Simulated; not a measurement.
# LaSb (rocksalt): Hubbard U from linear response, part 2 of 4

Aim: compute U for the open shells of LaSb (rocksalt) from the response of their occupations, under several protocols, and apply it.

DFT with U by linear response, scalar-relativistic, plane waves, PAW.

### Step 3. PBE, self-consistent, started from U = 0, 2×2×2 q-mesh, all-electron orthogonalised atomic projectors

Contents of input.yaml:

```yaml
crystal:
  lattice:
    - [0.0, 3.2449990147, 3.2449990147]
    - [3.2449990147, 0.0, 3.2449990147]
    - [3.2449990147, 3.2449990147, 0.0]
  atoms:
    - { symbol: La, position: [0.5, 0.5, 0.5] }
    - { symbol: Sb, position: [0.0, 0.0, 0.0] }
basis:
  ecutwfc: 420
  ecutrho_ratio: 4
kpoints:
  mp_grid: { grid: [6, 6, 6] }
hamiltonian:
  xc: pbe
  hubbard:
    sites: [{ species: La, l: f, u_eff: self-consistent }]
    lr: { qmesh: [2, 2, 2], max_cycles: 8 }
scf:
  occupations: { method: gaussian, width: 0.05 }
output:
  forces: true
  stress: true
  eigenvalues: true
  populations: true
  hubbard: { sites: [{ species: La, l: f }] }
  dos: { projected: true, de: 0.02 }
  write_density: true
  write_potential: true
  elf: true
  volumetric_format: npy
```

Command:

```bash
> dft run input.yaml --threads 4 --pin off --max-ram 6144MiB --backend cpu --events-out ev --progress --plain --runs-dir out
```

Log:

```text
Warning: output.stress: scf.convergence.dr2_threshold = 1e-7 eV (the SCF's general default) is looser than the 2e-10 eV advised for a printed stress (1e-10 eV for each atom of the cell: 2). What an SCF threshold leaves in a stress goes as its square root, and in the free energy as the threshold itself, and one threshold admits the most on a small cell: of the crystals measured, under no hybrid functional and no lock of the moments, on runs that ended without the residual-converged pass, on stresses that held no estimate of that error, the worst erred by over 100 MPa in a component at 1e-7 eV an atom and by under 5 at 1e-10. Set scf.convergence.dr2_threshold to 2e-10 eV or tighter. The threshold is an SCF's pass mark: one that does not reach it within its budget of iterations ends unconverged, or closes short of it on a stop that the run arms, and scf.convergence.dr2_threshold's page says what that costs each kind of run
Warning: RAYON_NUM_THREADS=4 ignored (pool sized by the plan → 4); use --threads N
La: projections on atomic orbitals take those of the free atom [Kr 4d10] 4f0 5s2 5p6 5d1 6s2, of charge +0.00 (hamiltonian.pseudopotentials.projection_atoms); the dataset's partial waves leave at most 1.9e-5 of an orbital's norm unspanned inside its sphere
Sb: projections on atomic orbitals take those of the free atom [Kr] 4d10 5s2 5p3, of charge +0.00 (hamiltonian.pseudopotentials.projection_atoms); the dataset's partial waves leave at most 3.6e-6 of an orbital's norm unspanned inside its sphere
Engine: dft, x86_64-unknown-linux-gnu
Pseudopotentials: kind: paw
Pseudopotential: La, paw, valence charge 11, recommended cutoff 420 eV (normal), La.paw
Pseudopotential: Sb, paw, valence charge 15, recommended cutoff 420 eV (normal), Sb.paw
Functional definition: PBE
  parameter kappa = 0.804
  parameter beta = 0.06672455060314922
  exchange = pbe_x(kappa = kappa, mu = beta*pi^2/3)
  correlation = pbe_c(beta = beta)
davidson cushion auto → on  (block headroom 4 < Hubbard manifold empty extent 7; pin scf.eigensolver.cushion to override)
LR-U cycle 1: input U_eff = [0.000] eV
Crystal: 2 atoms, lattice volume = 68.340 Å³
Basis set: ecut = 420 eV, 1363 PW (Γ), exchange–correlation on 64×64×64 points (8 copies of the dense FFT grid, shifted against one another)
Bands: 17, of which v1, the nominal top of the filled ones, is band 13 counted from 1 (12 counted from 0)
Symmetry: 48 space group operations
Space group: Fm-3m (ITA 225), of the structure as read, at distance tolerance 4.1e-5 Å
k-points: 16 of 216
Non-local potential: La, projectors of the file, l = 0: 3, l = 1: 2, l = 2: 2, l = 3: 3
Non-local potential: Sb, projectors of the file, l = 0: 2, l = 1: 2, l = 2: 2, l = 3: 2
PAW form: soft (Blöchl's): semilocal exchange-correlation on the pseudo side does not see the compensation charge
PAW one-centre angular grid: La, 590 points (default); XC on 64 Gauss nodes
PAW one-centre angular grid: Sb, 590 points (default); XC on 64 Gauss nodes
Initial density: superposition of atomic densities (chi_scale 0.1, normalization cell, long waves kept (reshape's long-wave potential 0.00 eV rms))
Initial wavefunctions: pseudopotential atomic-orbital guess
Functional: x = pbe(κ = 0.804, μ = 0.2195149727645171), c = pbe(β = 0.06672455060314922)
iter 1 solved again at ethr=4.26e-3 eV; its pass at ethr=1.00e-1 eV (dr2=1.11e0 eV) is discarded
SCF iter   1: F=—  HF=-12737.426403 eV  |F-HF|=—  |Δ(HF+E_count)|=         —  Δρ=2.95e-2  dr2=1.07e0  ethr=4.26e-3  ⟨swp⟩=4.0  Hψ=1534  notcnv=0
preconditioner: auto → none  [insulator: Δε(μ)=0.346 eV  Ē_g=4.240 eV  σ=0.050 eV  W_gap=0.63  n_scr=14 (ndim 8)  ℏωp=12.7 eV  f_vac=0.000  D(μ)=1.78/eV (n_scr^D=14)  ε∞_Penn≈10.0]
SCF iter   2: F=—  HF=-12737.185894 eV  |F-HF|=—  |Δ(HF+E_count)|=   2.41e-1  Δρ=1.58e-2  dr2=3.04e-1  ethr=4.13e-3  ⟨swp⟩=6.0  Hψ=1027  notcnv=0  defer=3
iter 3 solved again at ethr=1.13e-4 eV; its pass at ethr=1.17e-3 eV (dr2=2.93e-2 eV) is discarded
SCF iter   3: F=—  HF=-12737.114899 eV  |F-HF|=—  |Δ(HF+E_count)|=   7.10e-2  Δρ=7.50e-3  dr2=2.94e-2  ethr=1.13e-4  ⟨swp⟩=3.2  Hψ=1511  notcnv=0
SCF iter   4: F=—  HF=-12737.121806 eV  |F-HF|=—  |Δ(HF+E_count)|=   6.91e-3  Δρ=9.21e-4  dr2=9.87e-4  ethr=1.13e-4  ⟨swp⟩=5.7  Hψ=787  notcnv=0  defer=13
SCF iter   5: F=—  HF=-12737.121631 eV  |F-HF|=—  |Δ(HF+E_count)|=   1.75e-4  Δρ=2.83e-4  dr2=4.62e-5  ethr=3.80e-6  ⟨swp⟩=4.6  Hψ=944  notcnv=0  defer=1
SCF iter   6: F=—  HF=-12737.121616 eV  |F-HF|=—  |Δ(HF+E_count)|=   1.46e-5  Δρ=8.83e-5  dr2=3.48e-6  ethr=1.78e-7  ⟨swp⟩=3.8  Hψ=684  notcnv=0
SCF iter   7: F=—  HF=-12737.121617 eV  |F-HF|=—  |Δ(HF+E_count)|=   4.14e-7  Δρ=2.52e-5  dr2=6.21e-7  ethr=1.34e-8  ⟨swp⟩=4.8  Hψ=692  notcnv=0
SCF iter   8: F=—  HF=-12737.121617 eV  |F-HF|=—  |Δ(HF+E_count)|=   1.65e-7  Δρ=9.38e-6  dr2=5.48e-8  ethr=2.39e-9  ⟨swp⟩=4.5  Hψ=797  notcnv=0
[... 4 lines left out ...]
SCF 1 converged in 12 iterations: F = -12737.121617 eV  dr2 = 4.96e-12
NSCF: frozen V_eff on 16 k-points
NSCF: frozen V_eff on 64 k-points
DFPT response loops at q = (0, 0, -0.5) (fractional): preconditioner auto → Kerker (q_TF=auto, 2.322 Å⁻¹) (partly filled bands, converged f_vac=0.000); β = 1.00, the filter's whole step (`scf.mixing.beta` (0.50) is not read by the response loops under this deck's `scf.mixing.preconditioner`; to damp them name `kerker` or `kerker_dos`, under which they read `scf.mixing.beta`, and type it under 1.00, their step now; both keys bind the ground state too); Broyden in place of MSR1
NSCF: frozen V_eff on 60 k-points
DFPT response loops at q = (0, -0.5, -0.5) (fractional): mixed as the last ones told, above
NSCF: frozen V_eff on 16 k-points
DFPT response loops at q = (0, 0, 0) (fractional): mixed as the last ones told, above
LR-U cycle 1: largest |computed − input| of the U and V asked for = 4.1603 eV
LR-U cycle 2: input U_eff = [4.160] eV
Initial density: handed on by an earlier stage of this run
Initial wavefunctions: pseudopotential atomic-orbital guess (no wavefunctions were taken with the density)
[... 2 lines left out ...]
preconditioner: auto → none  [insulator: Δε(μ)=0.057 eV  Ē_g=11.665 eV  σ=0.050 eV  W_gap=0.56  n_scr=14 (ndim 8)  ℏωp=16.8 eV  f_vac=0.000  D(μ)=1.26/eV (n_scr^D=8)  ε∞_Penn≈3.1]
[... 11 lines left out ...]
SCF 2 converged in 11 iterations: F = -12736.888743 eV  dr2 = 9.88e-12
NSCF: frozen V_eff on 16 k-points
NSCF: frozen V_eff on 64 k-points
DFPT response loops at q = (0, 0, -0.5) (fractional): mixed as the last ones told, above
NSCF: frozen V_eff on 60 k-points
DFPT response loops at q = (0, -0.5, -0.5) (fractional): mixed as the last ones told, above
NSCF: frozen V_eff on 16 k-points
DFPT response loops at q = (0, 0, 0) (fractional): mixed as the last ones told, above
LR-U cycle 2: largest |computed − input| of the U and V asked for = 1.2671 eV
LR-U cycle 3: input U_eff = [2.893] eV
[... 2 lines left out ...]
preconditioner: auto → none  [insulator: Δε(μ)=0.074 eV  Ē_g=11.360 eV  σ=0.050 eV  W_gap=0.69  n_scr=14 (ndim 8)  ℏωp=16.8 eV  f_vac=0.000  D(μ)=1.01/eV (n_scr^D=0)  ε∞_Penn≈3.2]
[... 9 lines left out ...]
SCF 3 converged in 9 iterations: F = -12736.940421 eV  dr2 = 2.36e-12
NSCF: frozen V_eff on 16 k-points
NSCF: frozen V_eff on 64 k-points
DFPT response loops at q = (0, 0, -0.5) (fractional): mixed as the last ones told, above
NSCF: frozen V_eff on 60 k-points
DFPT response loops at q = (0, -0.5, -0.5) (fractional): mixed as the last ones told, above
NSCF: frozen V_eff on 16 k-points
DFPT response loops at q = (0, 0, 0) (fractional): mixed as the last ones told, above
LR-U cycle 3: largest |computed − input| of the U and V asked for = 0.3799 eV
LR-U cycle 4: input U_eff = [3.273] eV
[... 2 lines left out ...]
preconditioner: auto → none  [insulator: Δε(μ)=0.063 eV  Ē_g=11.471 eV  σ=0.050 eV  W_gap=0.61  n_scr=14 (ndim 8)  ℏωp=16.8 eV  f_vac=0.000  D(μ)=1.17/eV (n_scr^D=8)  ε∞_Penn≈3.1]
[... 8 lines left out ...]
SCF 4 converged in 8 iterations: F = -12736.923575 eV  dr2 = 4.97e-13
NSCF: frozen V_eff on 16 k-points
NSCF: frozen V_eff on 64 k-points
DFPT response loops at q = (0, 0, -0.5) (fractional): mixed as the last ones told, above
NSCF: frozen V_eff on 60 k-points
DFPT response loops at q = (0, -0.5, -0.5) (fractional): mixed as the last ones told, above
NSCF: frozen V_eff on 16 k-points
DFPT response loops at q = (0, 0, 0) (fractional): mixed as the last ones told, above
LR-U cycle 4: largest |computed − input| of the U and V asked for = 0.1178 eV
LR-U cycle 5: input U_eff = [3.155] eV
[... 2 lines left out ...]
preconditioner: auto → none  [insulator: Δε(μ)=0.066 eV  Ē_g=11.438 eV  σ=0.050 eV  W_gap=0.64  n_scr=14 (ndim 8)  ℏωp=16.8 eV  f_vac=0.000  D(μ)=1.13/eV (n_scr^D=8)  ε∞_Penn≈3.2]
[... 6 lines left out ...]
Converged-ψ floor refinement (derivative, response, wavefunction or occupation consumer): ⟨swp⟩=2.0  Hψ=543  notcnv=0
SCF 5 converged in 6 iterations: F = -12736.928664 eV  dr2 = 5.76e-12
NSCF: frozen V_eff on 16 k-points
NSCF: frozen V_eff on 64 k-points
DFPT response loops at q = (0, 0, -0.5) (fractional): mixed as the last ones told, above
NSCF: frozen V_eff on 60 k-points
DFPT response loops at q = (0, -0.5, -0.5) (fractional): mixed as the last ones told, above
NSCF: frozen V_eff on 16 k-points
DFPT response loops at q = (0, 0, 0) (fractional): mixed as the last ones told, above
LR-U cycle 5: largest |computed − input| of the U and V asked for = 0.0362 eV
LR-U cycle 6: input U_eff = [3.192] eV
[... 2 lines left out ...]
preconditioner: auto → none  [insulator: Δε(μ)=0.065 eV  Ē_g=11.449 eV  σ=0.050 eV  W_gap=0.63  n_scr=14 (ndim 8)  ℏωp=16.8 eV  f_vac=0.000  D(μ)=1.14/eV (n_scr^D=8)  ε∞_Penn≈3.2]
[... 6 lines left out ...]
SCF 6 converged in 6 iterations: F = -12736.927086 eV  dr2 = 1.02e-12
NSCF: frozen V_eff on 16 k-points
NSCF: frozen V_eff on 64 k-points
DFPT response loops at q = (0, 0, -0.5) (fractional): mixed as the last ones told, above
NSCF: frozen V_eff on 60 k-points
DFPT response loops at q = (0, -0.5, -0.5) (fractional): mixed as the last ones told, above
NSCF: frozen V_eff on 16 k-points
DFPT response loops at q = (0, 0, 0) (fractional): mixed as the last ones told, above
LR-U cycle 6: largest |computed − input| of the U and V asked for = 0.0112 eV
LR-U cycle 7: input U_eff = [3.180] eV
[... 2 lines left out ...]
eigensolver tolerance schedule: the retry pair's looser diagonalisation over-reported the residual by 5368.47 of it (diagonalisation noise at 0.26 of the residual, at the tolerance the schedule requests for it); recorded, not acted on — ethr = c·dr2/N_el stays at c = 1.0e-1
preconditioner: auto → none  [insulator: Δε(μ)=0.065 eV  Ē_g=11.446 eV  σ=0.050 eV  W_gap=0.63  n_scr=14 (ndim 8)  ℏωp=16.8 eV  f_vac=0.000  D(μ)=1.14/eV (n_scr^D=8)  ε∞_Penn≈3.2]
[... 3 lines left out ...]
eigensolver tolerance schedule: the retry pair's looser diagonalisation over-reported the residual by 0.22 of it (diagonalisation noise at 0.23 of the residual, at the tolerance the schedule requests for it); recorded, not acted on — ethr = c·dr2/N_el stays at c = 1.0e-1
SCF iter   4: F=—  HF=-12736.927572 eV  |F-HF|=—  |Δ(HF+E_count)|=  3.37e-10  Δρ=6.97e-7  dr2=1.77e-10  ethr=9.54e-12  ⟨swp⟩=4.2  Hψ=639  notcnv=0
SCF iter   5: F=—  HF=-12736.927572 eV  |F-HF|=—  |Δ(HF+E_count)|=  2.18e-11  Δρ=1.34e-7  dr2=1.73e-11  ethr=1.00e-12  ⟨swp⟩=3.1  Hψ=587  notcnv=0
SCF iter   6: F=-12736.927572 eV  HF=-12736.927572 eV  |F-HF|=7.28e-12  |Δ(HF+E_count)|=  7.28e-12  Δρ=2.91e-8  dr2=9.97e-13  ethr=1.00e-12  ⟨swp⟩=2.1  Hψ=546  notcnv=0
SCF 7 converged in 6 iterations: F = -12736.927572 eV  dr2 = 9.97e-13
NSCF: frozen V_eff on 16 k-points
NSCF: frozen V_eff on 64 k-points
DFPT response loops at q = (0, 0, -0.5) (fractional): mixed as the last ones told, above
NSCF: frozen V_eff on 60 k-points
DFPT response loops at q = (0, -0.5, -0.5) (fractional): mixed as the last ones told, above
NSCF: frozen V_eff on 16 k-points
DFPT response loops at q = (0, 0, 0) (fractional): mixed as the last ones told, above
LR-U cycle 7: largest |computed − input| of the U and V asked for = 0.0034 eV
LR-U result after 7 cycle(s), on the 2×2×2 q mesh at shift [0, 0, 0]:
  orbit [0]: n₀ = 0.0877, χ₀ = -0.0386 eV⁻¹, χ = -0.0344 eV⁻¹, U = 3.184 eV (written back: yes)
  q = [0.0000, 0.0000, 0.0000], weight 0.1250: sites [0] shifted on 16 pairs of k-points with 17 bands, 6 passes, the loops' stops and last bands leave some 3.1e-6 eV⁻¹ in χ
  q = [0.0000, 0.0000, -0.5000], weight 0.5000: sites [0] shifted on 32 pairs of k-points with 17 bands, 5 passes, the loops' stops and last bands leave some 3.0e-6 eV⁻¹ in χ
  q = [0.0000, -0.5000, -0.5000], weight 0.3750: sites [0] shifted on 30 pairs of k-points with 17 bands, 5 passes, the loops' stops and last bands leave some 3.5e-6 eV⁻¹ in χ
SCF iter   1: F=—  HF=-12737.203774 eV  |F-HF|=—  |Δ(HF+E_count)|=         —  Δρ=2.96e-2  dr2=8.70e-1  ethr=3.10e-3  ⟨swp⟩=5.4  Hψ=1261  notcnv=0
preconditioner: auto → none  [insulator: Δε(μ)=0.442 eV  Ē_g=5.326 eV  σ=0.050 eV  W_gap=0.61  n_scr=14 (ndim 8)  ℏωp=12.7 eV  f_vac=0.000  D(μ)=1.70/eV (n_scr^D=14)  ε∞_Penn≈6.7]
SCF iter   2: F=—  HF=-12736.950241 eV  |F-HF|=—  |Δ(HF+E_count)|=   2.54e-1  Δρ=1.31e-2  dr2=1.70e-1  ethr=3.10e-3  ⟨swp⟩=3.0  Hψ=718  notcnv=0  defer=1
SCF iter   3: F=—  HF=-12736.921795 eV  |F-HF|=—  |Δ(HF+E_count)|=   2.84e-2  Δρ=6.54e-3  dr2=2.03e-2  ethr=6.55e-4  ⟨swp⟩=4.1  Hψ=488  notcnv=0  defer=1
SCF iter   4: F=—  HF=-12736.927251 eV  |F-HF|=—  |Δ(HF+E_count)|=   5.46e-3  Δρ=1.04e-3  dr2=4.84e-4  ethr=7.80e-5  ⟨swp⟩=2.6  Hψ=538  notcnv=0  defer=1
SCF iter   5: F=—  HF=-12736.927418 eV  |F-HF|=—  |Δ(HF+E_count)|=   1.67e-4  Δρ=1.49e-4  dr2=7.08e-6  ethr=1.86e-6  ⟨swp⟩=2.5  Hψ=528  notcnv=0  defer=1
SCF iter   6: F=—  HF=-12736.927422 eV  |F-HF|=—  |Δ(HF+E_count)|=   3.50e-6  Δρ=1.77e-5  dr2=2.05e-7  ethr=2.72e-8  ⟨swp⟩=2.2  Hψ=466  notcnv=0  defer=1
SCF iter   7: F=-12736.927422 eV  HF=-12736.927422 eV  |F-HF|=7.28e-11  |Δ(HF+E_count)|=   1.41e-8  Δρ=2.36e-6  dr2=3.53e-9  ethr=3.85e-10  ⟨swp⟩=11.5  Hψ=2263  notcnv=0
SCF 8 converged in 7 iterations: F = -12736.927422 eV  dr2 = 3.53e-9
SCF converged after 7 iterations
Free energy (F): -12736.927422 eV
Harris-Foulkes:  -12736.927422 eV  (|F-HF|=7.28e-11)
Internal energy: -12736.925998 eV  (E = F + TS)
E sigma→0 (E₀):  -12736.926710 eV
Entropy (-TS):   -0.001424 eV (-0.712 meV/atom)
Fermi energy:    9.632177 eV
--- Per-component energies (eV) ---
  E_band       = -214.020831
  E_kinetic    = 399.990017
  E_local      = -2062.471439  (includes V_loc(G=0)·N_el)
  E_nonlocal   = 457.020313
  E_hartree    = 897.985970
  E_xc         = -278.513091
  E_vxc        = -244.804753  (∫ρ·V_xc dr)
  E_hubbard    = 0.138355  (on-site DFT+U / exact-exchange correction)
  E_vhub       = 0.137223  (the Hubbard potential's part of the band-sum identity)
  E_paw        = -9992.266716  (= ΣΔE_a)
  E_vpaw       = -559.864980  (= ΣTr[D̂ρ^β])
  E_aug_tail   = -0.000002  (compensation charges beyond the density's cutoff)
  E_ewald      = -2158.809406
  E_smearing   = -0.001424  (= −TS)
  E_closure    = 0.000000  (closes the sum)
  Σ components = -12736.927422   (vs F -12736.927422, Δ=0.00e0)
--- Forces (eV/Å), atoms counted from 1 ---
  atom   1  La     0.00000000     0.00000000    -0.00000000
  atom   2  Sb    -0.00000000    -0.00000000     0.00000000
  max |Σ_I F_I| component: 1.58e-29 eV/Å
--- Stress (GPa, compression-positive) ---
        1.784492       0.000000      -0.000000
        0.000000       1.784492       0.000000
       -0.000000       0.000000       1.784492
  P = ⅓ Tr σ = 1.7845 GPa (17.845 kbar)
--- Band table (eV; the first three rows and the last of 16) ---
  k-point 0: bands = ["-23.0705", "-17.9781", "-17.9781", "-17.9497", "-17.9497", "-17.9497", "-6.6435", "-6.6435", "-6.6435", "0.7200", "10.1528", "10.1528", "10.1528", "10.8953", "10.8953", "10.8953", "11.5736"]
  k-point 1: bands = ["-23.0661", "-17.9786", "-17.9786", "-17.9496", "-17.9493", "-17.9493", "-6.7305", "-6.6448", "-6.6448", "1.0064", "8.7416", "9.2105", "9.2105", "11.2662", "11.2697", "11.2697", "12.5318"]
  k-point 2: bands = ["-23.0572", "-17.9795", "-17.9795", "-17.9492", "-17.9484", "-17.9484", "-6.8943", "-6.6471", "-6.6471", "1.6528", "7.1268", "8.3178", "8.3178", "11.7716", "12.1022", "12.1022", "13.0150"]
  k-point 15: bands = ["-23.0501", "-17.9780", "-17.9717", "-17.9496", "-17.9476", "-17.9466", "-6.8458", "-6.7744", "-6.7470", "1.5080", "8.1674", "8.2436", "8.4840", "11.0457", "12.5881", "12.9447", "12.9996"]
Occupation matrices written to <dir>
--- Löwdin populations: 2 sites ---
  site symbol       q [e]
     0     La     10.6975
     1     Sb     15.2728
  spilling = 0.001145 (of n_electrons = 26.000000)
--- Occupation matrices: 1 shell (run DFT+U table (all-electron-ortho-atomic); ε = 2.61e-4) ---
  La0 f_4F: site group Oh (m-3m)
  La0 f_4F -      Tr n = 0.0438  λ = 0.001 0.004 0.004 0.004 0.010 0.010 0.010  [xyz 1.00 (A2u 1.00) A2u(1.00) | 3× z(x2-y2) 0.33 (T2u 1.00) T2u(1.00) | 3× z3 0.33 (T1u 1.00) T1u(1.00)]
  Tr n, λ and their labels are of the run-group-symmetrised matrices; stabiliser: 96 of 96 elements of G0×{1,Θ} (closed), max defect 4.4e-17 at τ = 5.5e-5
```

Wall time 26 s (4 threads of Intel Xeon Platinum 8488C (Sapphire Rapids), shared host); peak memory 0.54 GiB.

In short: volume 34.170 Å³/atom, pressure 1.78 GPa, a metal on this mesh.

U = χ0⁻¹ − χ⁻¹ is taken from the full response matrices; their on-site elements and the result:

| shell on atoms | occupation in the state that responds | χ0 (1/eV) | χ (1/eV) | U (eV) |
| --- | --- | --- | --- | --- |
| La 1 | 0.09 | -0.0386 | -0.0344 | 3.18 |

It took 7 cycles of U.

Counts of states by energy window, in eV from the Fermi level:

| from | to | total | Sb 5p | La 5d |
| --- | --- | --- | --- | --- |
| -7 | -6 | 0.00 | 0.00 | 0.00 |
| -6 | -5 | 0.00 | 0.00 | 0.00 |
| -5 | -4 | 0.00 | 0.00 | 0.00 |
| -4 | -3 | 0.00 | 0.00 | 0.00 |
| -3 | -2 | 1.34 | 0.76 | 0.33 |
| -2 | -1 | 3.16 | 1.90 | 1.07 |
| -1 | 0 | 1.46 | 0.89 | 0.48 |
| 0 | 1 | 0.28 | 0.07 | 0.18 |

Below -7 eV the file holds 2.0 more states, down to its end at -10 eV.

The projection uses the shells of the potentials' files: it has no valence p orbitals on La, so such weight is missing from the shares.

(Part 2 of 4 ends here.)
